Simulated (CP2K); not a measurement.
# AM1 run of GeH3O3 (SMILES [OH][Ge]([OH])[OH])

Aim: the energy difference between two shapes of GeH3O3 at AM1, from 2 runs. Input form: an ASE script.

The results are computed with CP2K 2026.2.

3 further runs of the same task are left out: 1 that didn't finish, 2 set aside as unsound or not needed.

## Step 1: The molecule

GeH3O3: 7 atoms, total charge 0, spin state doublet. As SMILES, `[OH][Ge]([OH])[OH]`. Geometry: relaxed at PBE0-D4/def2-TZVP. This is one conformer, not always the lowest.

Bond lengths: O1–Ge2 1.778 Å, Ge2–O3 1.778 Å, Ge2–O4 1.778 Å, O1–H5 0.962 Å, O3–H6 0.962 Å, O4–H7 0.962 Å. Angles: O1–Ge2–O3 106.7°, O1–Ge2–O4 106.7°, O3–Ge2–O4 106.7°, Ge2–O1–H5 112.6°, Ge2–O3–H6 112.6°, Ge2–O4–H7 112.6°.

## Step 2: Energy and gradient at AM1

Contents of molecule.xyz:

```xyz
7

O     -1.386500     0.798200    -0.370800
Ge     0.328700     0.369000    -0.186000
O      0.588300     0.035800     1.540700
O      0.565000    -1.170000    -1.043900
H     -1.665900     1.479800     0.247600
H      1.412900    -0.430200     1.707700
H      0.218600    -1.150500    -1.940900
```

Contents of job.py:

```python
import numpy as np
from ase.io import read
from ase.calculators.cp2k import CP2K

atoms = read("molecule.xyz")
atoms.set_cell([19.1, 18.6, 19.6])
atoms.center()
cp2k_input = """
&FORCE_EVAL
  METHOD QS
  &DFT
    MULTIPLICITY 2
    UNRESTRICTED_KOHN_SHAM T
    &QS
      METHOD AM1
      EPS_DEFAULT 1.0E-10
      &SE
        &COULOMB
          CUTOFF [angstrom] 50
          RC_RANGE [angstrom] 0
        &END COULOMB
        &EXCHANGE
          CUTOFF [angstrom] 50
          RC_RANGE [angstrom] 0
        &END EXCHANGE
      &END SE
    &END QS
    ! cluster boundary conditions
    &POISSON
      PERIODIC NONE
      POISSON_SOLVER ANALYTIC
    &END POISSON
    &SCF
      SCF_GUESS ATOMIC
      EPS_SCF 1.0E-07
      MAX_SCF 150
      ADDED_MOS 4
      &DIAGONALIZATION
        ALGORITHM STANDARD
      &END DIAGONALIZATION
      &MIXING
        METHOD DIRECT_P_MIXING
        ALPHA 0.4
      &END MIXING
    &END SCF
    ! extra output
    &PRINT
      &MOMENTS
        PERIODIC F
        REFERENCE COM
        MAX_MOMENT 1
      &END MOMENTS
      &MO ON
        ENERGIES T
        OCCUPATION_NUMBERS T
        NDIGITS 6
        &EACH
          QS_SCF 0
        &END EACH
        ADD_LAST NUMERIC
      &END MO
      &HIRSHFELD OFF
      &END HIRSHFELD
    &END PRINT
  &END DFT
  ! atoms, cell and kinds
  &SUBSYS
  &END SUBSYS
&END FORCE_EVAL
"""
calc = CP2K(command="cp2k.psmp -s", label="job", inp=cp2k_input, basis_set=None, basis_set_file=None, potential_file=None, pseudo_potential=None, xc=None, cutoff=None, max_scf=None, charge=None, uks=False,
            force_eval_method=None, print_level="LOW", poisson_solver=None, stress_tensor=False)
atoms.calc = calc
print("E / eV:", round(atoms.get_potential_energy(), 6))
forces = atoms.get_forces()
print(np.array2string(forces, precision=5, suppress_small=True))
print("largest force / (eV/A): %.4f" % np.linalg.norm(forces, axis=1).max())
```

On the command line:

```console
$ OMP_NUM_THREADS=1 python job.py
```

Log:

```text
E / eV: -1087.146761
[[-2.4848   0.96575 -0.05318]
 [ 1.72799  2.04499 -0.97345]
 [ 0.76845 -0.58017  2.48945]
 [ 0.26657 -2.10108 -1.61758]
 [ 0.25364 -0.54199 -0.24157]
 [-0.57514  0.15803 -0.24381]
 [ 0.04329  0.05446  0.64016]]
largest force / (eV/A): 2.8488
```

job.out:

```text
CP2K| version string:                                       CP2K version 2026.2
 CP2K| Input file name                                                   job.inp

 GLOBAL| Basis set file name                                           BASIS_SET
 GLOBAL| Potential file name                                           POTENTIAL
 GLOBAL| Coordinate file name                                      __STD_INPUT__
 GLOBAL| Method name                                                        CP2K
 GLOBAL| Project name                                                        job
 GLOBAL| Run type                                                   ENERGY_FORCE
 GLOBAL| FFT library                                                       FFTW3
 GLOBAL| Diagonalization library                                       ScaLAPACK
 GLOBAL| Global print level                                                  LOW
 GLOBAL| Total number of message passing processes                             1
 GLOBAL| Number of threads for this process                                    1
 GLOBAL| CPU model name                                                  UNKNOWN

 GENERATE|  Preliminary Number of Bonds generated:                             0
 GENERATE|  Achieved consistency in connectivity generation.

 *** WARNING in qs_kind_types.F:2264 :: Information provided in the input ***
 *** file regarding BASIS for KIND <O> will be ignored!                   ***

 *** WARNING in qs_kind_types.F:2264 :: Information provided in the input ***
 *** file regarding BASIS for KIND <Ge> will be ignored!                  ***

 *** WARNING in qs_kind_types.F:2264 :: Information provided in the input ***
 *** file regarding BASIS for KIND <H> will be ignored!                   ***

                                   2008 - 2015

 SEMIEMPIRICAL|                             Coulomb Integral cutoff/taper values
 SEMIEMPIRICAL| Cutoff [a.u.]                                             94.486
 SEMIEMPIRICAL| Taper  [a.u.]                                             94.486
 SEMIEMPIRICAL| Range  [a.u.]                                              0.000

 SEMIEMPIRICAL|                            Exchange Integral cutoff/taper values
 SEMIEMPIRICAL| Cutoff [a.u.]                                             94.486
 SEMIEMPIRICAL| Taper  [a.u.]                                             94.486
 SEMIEMPIRICAL| Range  [a.u.]                                              0.000

 TOTAL NUMBERS AND MAXIMUM NUMBERS

  Total number of            - Atomic kinds:                                   3
                             - Atoms:                                          7
                             - Shell sets:                                    11
                             - Shells:                                        11
                             - Primitive Cartesian functions:                 66
                             - Cartesian basis functions:                     19
                             - Spherical basis functions:                     19

  Maximum angular momentum of the orbital basis functions:                     1

 SCF PARAMETERS         Density guess:                                    ATOMIC
                        --------------------------------------------------------
                        max_scf:                                             150
                        max_scf_history:                                       0
                        max_diis:                                              4
                        --------------------------------------------------------
                        eps_scf:                                        1.00E-07
                        eps_scf_history:                                0.00E+00
                        eps_diis:                                       1.00E-01
                        eps_eigval:                                     1.00E-05
                        --------------------------------------------------------
                        level_shift [a.u.]:                             0.000000
                        added MOs                                         4    4
                        --------------------------------------------------------
                        Mixing method:                           DIRECT_P_MIXING
                        --------------------------------------------------------
                        No outer SCF

 Extrapolation method: initial_guess

 Spin 1

 Number of electrons:                                                         13
 Number of occupied orbitals:                                                 13
 Number of molecular orbitals:                                                17

 Spin 2

 Number of electrons:                                                         12
 Number of occupied orbitals:                                                 12
 Number of molecular orbitals:                                                16

 Number of orbital functions:                                                 19
 Number of independent orbital functions:                                     19

 SCF WAVEFUNCTION OPTIMIZATION

  Step     Update method      Time    Convergence         Total energy    Change
  ------------------------------------------------------------------------------
     1 P_Mix/Diag. 0.40E+00    0.0     0.40990369       -34.9570772038 -3.50E+01
     2 P_Mix/Diag. 0.40E+00    0.0     0.24662093       -36.6670131495 -1.71E+00
     3 P_Mix/Diag. 0.40E+00    0.0     0.15700065       -37.8638922005 -1.20E+00
     4 P_Mix/Diag. 0.40E+00    0.0     0.09951566       -38.6503720310 -7.86E-01
     5 DIIS/Diag.  0.87E-02    0.0     0.07686220       -39.1499092277 -5.00E-01
     6 DIIS/Diag.  0.60E-02    0.0     0.01591433       -39.9513088316 -8.01E-01
     7 DIIS/Diag.  0.23E-02    0.0     0.06871543       -39.9516511388 -3.42E-04
     8 DIIS/Diag.  0.28E-01    0.0     0.01928985       -39.9311517153  2.05E-02
     9 DIIS/Diag.  0.23E-01    0.0     0.06177796       -39.9387773124 -7.63E-03
    10 DIIS/Diag.  0.17E-03    0.0     0.00096795       -39.9519084769 -1.31E-02
    11 DIIS/Diag.  0.74E-04    0.0     0.00030787       -39.9519097900 -1.31E-06
    12 DIIS/Diag.  0.36E-04    0.0     0.00020225       -39.9519100148 -2.25E-07
    13 DIIS/Diag.  0.12E-04    0.0     0.00005285       -39.9519100701 -5.53E-08
    14 DIIS/Diag.  0.65E-05    0.0     0.00004091       -39.9519100788 -8.73E-09
    15 DIIS/Diag.  0.19E-05    0.0     0.00001093       -39.9519100808 -2.04E-09
    16 DIIS/Diag.  0.58E-06    0.0     0.00000213       -39.9519100810 -1.19E-10
    17 DIIS/Diag.  0.23E-06    0.0     0.00000038       -39.9519100810 -1.51E-11
    18 DIIS/Diag.  0.17E-06    0.0     0.00000144       -39.9519100810 -2.42E-12
    19 DIIS/Diag.  0.60E-07    0.0     0.00000021       -39.9519100810 -2.94E-12
    20 DIIS/Diag.  0.43E-07    0.0     0.00000014       -39.9519100810 -2.70E-13
    21 DIIS/Diag.  0.44E-07    0.0     0.00000032       -39.9519100810 -8.53E-14
    22 DIIS/Diag.  0.40E-07    0.0     0.00000015       -39.9519100810  1.21E-13
    23 DIIS/Diag.  0.23E-07    0.0     0.00000005       -39.9519100810 -1.35E-13

  *** SCF run converged in    23 steps ***

  Core-core repulsion energy [eV]:                           1448.86905098788566
  Core Hamiltonian energy [eV]:                             -1848.59258058422074
  Two-electron integral energy [eV]:                        -1374.84646283918414
  Electronic energy [eV]:                                   -2536.01581200381315

  Total energy [eV]:                                        -1087.14676101592727

  Atomic reference energy [eV]:                              1079.60364560144171
  Heat of formation [kcal/mol]:                              -173.94838759917721

 MO| ALPHA EIGENVALUES AND OCCUPATION NUMBERS
 MO|
 MO|  Index      Eigenvalue [a.u.]        Eigenvalue [eV]             Occupation
 MO|      1              -1.335474             -36.340097               1.000000
 MO|      2              -1.285201             -34.972096               1.000000
 MO|      3              -1.285185             -34.971654               1.000000
 MO|      4              -0.644416             -17.535462               1.000000
 MO|      5              -0.644390             -17.534745               1.000000
 MO|      6              -0.628043             -17.089909               1.000000
 MO|      7              -0.500805             -13.627590               1.000000
 MO|      8              -0.500780             -13.626910               1.000000
 MO|      9              -0.494138             -13.446177               1.000000
 MO|     10              -0.479584             -13.050157               1.000000
 MO|     11              -0.450011             -12.245433               1.000000
 MO|     12              -0.450005             -12.245246               1.000000
 MO|     13              -0.364772              -9.925950               1.000000
 MO|     14               0.044172               1.201979               0.000000
 MO|     15               0.045985               1.251323               0.000000
 MO|     16               0.046000               1.251734               0.000000
 MO|     17               0.213791               5.817559               0.000000
 MO| Sum:                                                              13.000000
 MO| E(Fermi):           -0.364772 a.u.         -9.925950 eV
 MO| Band gap:            0.408944 a.u.         11.127930 eV

 MO| BETA EIGENVALUES AND OCCUPATION NUMBERS
 MO|
 MO|  Index      Eigenvalue [a.u.]        Eigenvalue [eV]             Occupation
 MO|      1              -1.327927             -36.134738               1.000000
 MO|      2              -1.280052             -34.831983               1.000000
 MO|      3              -1.280036             -34.831564               1.000000
 MO|      4              -0.642503             -17.483396               1.000000
 MO|      5              -0.642477             -17.482686               1.000000
 MO|      6              -0.627282             -17.069204               1.000000
 MO|      7              -0.498159             -13.555607               1.000000
 MO|      8              -0.498136             -13.554958               1.000000
 MO|      9              -0.492401             -13.398923               1.000000
 MO|     10              -0.456183             -12.413372               1.000000
 MO|     11              -0.443012             -12.054978               1.000000
 MO|     12              -0.443009             -12.054875               1.000000
 MO|     13              -0.044769              -1.218216               0.000000
 MO|     14               0.048937               1.331649               0.000000
 MO|     15               0.069066               1.879389               0.000000
 MO|     16               0.069084               1.879860               0.000000
 MO| Sum:                                                              12.000000
 MO| E(Fermi):           -0.443009 a.u.        -12.054875 eV
 MO| Band gap:            0.398240 a.u.         10.836659 eV

 SE_DIPOLE| Dipole type                                             non-periodic
 SE_DIPOLE| Moment [a.u.]          -0.76659359      -0.90706330       0.43002412
 SE_DIPOLE| Moment [Debye]         -1.94848636      -2.30552473       1.09301219
 SE_DIPOLE| Derivative [a.u.]       0.00000000       0.00000000       0.00000000

 ENERGY| Total FORCE_EVAL ( QS ) energy [hartree]            -39.951910080971174

 -------------------------------------------------------------------------------
 -                                                                             -
 -                                T I M I N G                                  -
 -                                                                             -
 -------------------------------------------------------------------------------
 SUBROUTINE                       CALLS  ASD         SELF TIME        TOTAL TIME
                                MAXIMUM       AVERAGE  MAXIMUM  AVERAGE  MAXIMUM
 CP2K                                 1  1.0    0.033    0.033    0.084    0.084
 qs_forces                            1  2.0    0.000    0.000    0.042    0.042
 qs_energies                          1  3.0    0.000    0.000    0.041    0.041
 scf_env_do_scf                       1  4.0    0.000    0.000    0.040    0.040
 scf_env_do_scf_inner_loop           23  5.0    0.001    0.001    0.040    0.040
 qs_scf_new_mos                      23  6.0    0.000    0.000    0.029    0.029
 calculate_dm_sparse                 46  7.0    0.000    0.000    0.019    0.019
 cp_dbcsr_plus_fm_fm_t               46  8.0    0.000    0.000    0.018    0.018
 dbcsr_multiply_generic              46  9.0    0.001    0.001    0.014    0.014
 rebuild_ks_matrix                   24  6.9    0.000    0.000    0.009    0.009
 build_se_fock_matrix                24  7.9    0.000    0.000    0.008    0.008
 qs_ks_update_qs_env                 23  6.0    0.000    0.000    0.008    0.008
 make_m2s                            92 10.0    0.001    0.001    0.008    0.008
 build_fock_matrix_coulomb           24  8.9    0.001    0.001    0.007    0.007
 read_input                           1  2.0    0.003    0.003    0.005    0.005
 -------------------------------------------------------------------------------

 -------------------------------------------------------------------------------
```

Run time: 0.7 s. Hardware: 1 thread of Arm Neoverse V2, shared host.

[end of part 1 of 2]
